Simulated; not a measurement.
# Zr4Cl: the cost of one run

Program: an electronic-structure code. Level of theory: DFT PBE, scalar-relativistic, plane waves, PAW, unless a step names another level. These are calculated values, not measurements.

7 further runs of the same task are left out: 7 set aside as unsound or not needed.

## (1) What the formula suggests

Pauling electronegativities: Zr 1.33, Cl 3.16 (spread 1.83). No set of common oxidation states balances it. Tabulated atomic sizes suggest about 18 Å³/atom. 31 candidates were drawn, by swapping species into database cells of other compounds, at random by space group and Wyckoff sites, or by hand, as the table says:

| name | made from | space group no. | Wyckoff sites | atoms (primitive cell) | V (Å³/atom) |
| --- | --- | --- | --- | --- | --- |
| c01 | built by hand: Cl-intercalated hcp Zr slabs | 164 | Zr 2d, 2d; Cl 1a | 5 | 20.4 |
| c02 | random | 123 | Zr 2g, 1c, 1d; Cl 1b | 5 | 23.0 |
| c03 | random | 166 | Zr 9e, 3b; Cl 3a | 5 | 21.9 |
| c04 | random | 75 | Zr 4d; Cl 1b | 5 | 20.7 |
| c05 | random | 123 | Zr 2f, 2e; Cl 1a | 5 | 18.6 |
| c06 | built by hand: PtPb4 | 125 | Zr 8m; Cl 2a | 10 | 19.6 |
| c07 | random | 156 | Zr 3d, 1b; Cl 1b | 5 | 18.9 |
| c08 | database cell of SiF4 | 217 | Zr 8c; Cl 2a | 5 | 24.8 |
| c09 | database cell of LaAl4 | 71 | Zr 4i, 4j; Cl 2a | 5 | 21.8 |
| c10 | database cell of OsO4 | 5 | Zr 4c, 4c; Cl 2a | 5 | 25.7 |
| c11 | random | 156 | Zr 3d, 1c; Cl 1a | 5 | 21.1 |
| c12 | built by hand: Fe4N antiperovskite | 221 | Zr 3c, 1a; Cl 1b | 5 | 20.1 |
| c13 | random | 221 | Zr 3c, 1b; Cl 1a | 5 | 22.2 |
| c14 | random | 166 | Zr 3b, 9d; Cl 3a | 5 | 22.7 |
| c15 | built by hand: ZrCl-like thick slab with van der Waals gap | 164 | Zr 2d, 2d, 2d, 2d; Cl 2d | 10 | 22.3 |
| c16 | random | 141 | Zr 16f; Cl 4b | 10 | 18.5 |
| c17 | random | 63 | Zr 16h; Cl 4a | 10 | 19.2 |
| c18 | random | 129 | Zr 8i; Cl 2a | 10 | 20.8 |
| c19 | random | 221 | Zr 3d, 1b; Cl 1a | 5 | 20.9 |
| c20 | database cell of SrAl4 | 139 | Zr 4d, 4e; Cl 2a | 5 | 22.7 |
| c21 | random | 191 | Zr 4h; Cl 1a | 5 | 21.8 |
| c22 | database cell of MnGa4 | 229 | Zr 8c; Cl 2a | 5 | 18.9 |
| c23 | built by hand: Ni4Mo (D1a) | 87 | Zr 8h; Cl 2a | 5 | 19.1 |
| c24 | database cell of SO4 | 216 | Zr 16e; Cl 4a | 5 | 25.7 |
| c25 | database cell of Ni4Mo | 87 | Zr 8h; Cl 2a | 5 | 19.3 |
| c26 | random | 129 | Zr 8i; Cl 2c | 10 | 18.8 |
| c27 | database cell of FeB4 | 58 | Zr 4g, 4g; Cl 2d | 10 | 16.2 |
| c28 | random | 191 | Zr 2c, 2e; Cl 1a | 5 | 23.6 |
| c29 | random | 221 | Zr 3d, 1a; Cl 1b | 5 | 22.0 |
| c30 | database cell of OsCl4 | 65 | Zr 4j, 4g; Cl 2a | 5 | 17.5 |
| c31 | database cell of Fe4N | 221 | Zr 3c, 1a; Cl 1b | 5 | 17.2 |

## (2) Screening run of c08

The input, input.yaml:

```yaml
crystal:
  lattice:
    - [-3.14157502, 3.14157502, 3.14157502]
    - [3.14157502, -3.14157502, 3.14157502]
    - [3.14157502, 3.14157502, -3.14157502]
  atoms:
    - { symbol: Zr, position: [0.34400001, 0.34400001, 0.34400001] }
    - { symbol: Zr, position: [0.65599999, 0.0, 0.0] }
    - { symbol: Zr, position: [0.0, 0.0, 0.65599999] }
    - { symbol: Zr, position: [0.0, 0.65599999, 0.0] }
    - { symbol: Cl, position: [0.0, 0.0, 0.0] }
basis:
  ecutwfc: 420
kpoints:
  mp_grid: { grid: [4, 4, 4] }
hamiltonian:
  xc: pbe
scf:
  occupations: { method: gaussian, width: 0.2 }
  lower_state_search: "off"
output:
  forces: true
  stress: true
  eigenvalues: true
relax:
  adjacent_minimum: "off"
  f_tol: 0.08
  max_steps: 16
  cell: { stress_tol: 0.8 }
```

Command:

```sh
$ dft run input.yaml --threads 1 --pin off --max-ram 2560MiB --backend cpu --events-out ev --progress --plain --runs-dir out
```

What time and memory should one allow on 1 thread of Intel Xeon 6975P-C (Granite Rapids), shared host?

About 12 s, with a peak of 0.4 GiB.
